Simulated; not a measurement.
# Be5Au: from the start to rest

The start is Be5Au, a known structure type filled with other elements, at an estimated volume. Where does it settle when we relax cell and atoms, and what is it like there?

All numbers below are computed with an electronic-structure code (DFT, r2SCAN, no spin polarisation, plane waves, PAW).

### 1 The structure

Cell: a = 4.343 Å, b = 4.250 Å, c = 4.242 Å, α = 60.76°, β = 58.70°, γ = 59.38°. Nearest neighbours (Å): Be1: 6 Be at 2.02 to 2.25; Be2: 6 Be at 2.07 to 2.24; Be3: 6 Be at 2.05 to 2.24; Be4: 6 Be at 2.02 to 2.25; Au5: 16 Be at 2.35 to 2.72; Be6: 12 Be at 2.42 to 2.67, 4 Au at 2.55 to 2.72.

Structure file:

```cif
data_structure
_symmetry_space_group_name_H-M 'P 1'
_symmetry_Int_Tables_number 1
_cell_length_a 4.3429
_cell_length_b 4.2503
_cell_length_c 4.2424
_cell_angle_alpha 60.759
_cell_angle_beta 58.700
_cell_angle_gamma 59.382
_cell_volume 54.85
loop_
_atom_site_label
_atom_site_type_symbol
_atom_site_fract_x
_atom_site_fract_y
_atom_site_fract_z
_atom_site_occupancy
Be1 Be 0.60441 0.66716 0.60730 1
Be2 Be 0.14247 0.60285 0.62307 1
Be3 Be 0.62138 0.64062 0.12126 1
Be4 Be 0.63233 0.11176 0.63628 1
Au1 Au 0.00733 0.98645 0.00440 1
Be5 Be 0.22836 0.25642 0.24463 1
```

The first density is read from a saved solution for the starting cell.

### 2 The walk to rest

Contents of input.yaml:

```yaml
crystal:
  lattice:
    - [0.00938359, 3.0848363, 3.0568725]
    - [2.95543111, 0.01169169, 3.05456439]
    - [2.9355064, 3.06260349, 0.0316164]
  atoms:
    - { symbol: Be, position: [0.604409, 0.66716, 0.607297] }
    - { symbol: Be, position: [0.142468, 0.602846, 0.623068] }
    - { symbol: Be, position: [0.621375, 0.640618, 0.12126] }
    - { symbol: Be, position: [0.632329, 0.111761, 0.636284] }
    - { symbol: Au, position: [0.007331, 0.986453, 0.004403] }
    - { symbol: Be, position: [0.228363, 0.256418, 0.24463] }
kpoints:
  mp_grid: { grid: [5, 5, 5], shift: [0.5, 0.5, 0.0] }
magnetization:
  spin_polarized: false
scf:
  occupations: { method: cold, width: 0.1283 }
  lower_state_search: "off"
hamiltonian:
  pseudopotentials: { kind: paw }
  xc: r2scan
basis:
  ecutwfc: 500
  fft_grid_basis: typed
relax:
  max_steps: 80
  cell: { p_target: 0.0 }
  f_tol: 0.03
output:
  forces: true
  stress: true
  eigenvalues: true
  bader: false
  populations: true
  elf: true
  write_potential: true
  volumetric_format: npy
  dos:
    e_range: [-12, 8]
    de: 0.05
    projected: { site_lists: { Au: [Au], Be: [Be] } }
  write_density: true
checkpoint:
  read: saved_state
```

On the command line:

```console
dft run input.yaml --threads 2 --pin off --max-ram 2560MiB --backend cpu --events-out ev --progress --plain --runs-dir out
```

Before running it: what results should come out? Wanted: moves; energy gained; largest move; cell; volume; pressure at the end; character.

**Answer**, as computed:

```
                                                 quantity                                                                      value
                                                    moves                                                                          3
                                            energy gained                                                              46.5 meV/atom
                                             largest move                                                               0.14 Å (Be1)
                     space group (0.01 Å), before / after                                                                 P1 / I-4m2
                                                     cell  a = 4.313 Å, b = 4.313 Å, c = 4.308 Å, α = 60.04°, β = 60.04°, γ = 59.92°
                                                   volume                                                      9.44 Å³/atom (+3.3 %)
                                      pressure at the end                                                                   0.01 GPa
           formation energy (elements from separate runs)                                                              -0.08 eV/atom
                                                character                                                                      metal
density of states, mean within 0.25 eV of the Fermi level                                                        1.5 per eV per cell
```

**Reading.** The volume grew by 3.3 %, and the largest move of an atom is 0.14 Å apart from the change of the cell; the energy fell by 46.5 meV per atom. Within 0.01 Å the space group went from P1 to I-4m2. It is a metal; within 0.25 eV of the Fermi level the density of states averages 1.5 per eV per cell. Against the elements' reference phases (Be hcp, Au fcc; separate runs with the same functional) the formation energy is -0.08 eV per atom, so it holds against falling apart into elements.

Keep in mind: the k mesh is coarse for a cell without a gap.

The run behind this (6 atoms in its input) needed 1.7 min on 2 threads of Arm Neoverse N1, with a peak memory of 0.54 GiB. The host was shared, and the program was a development build.
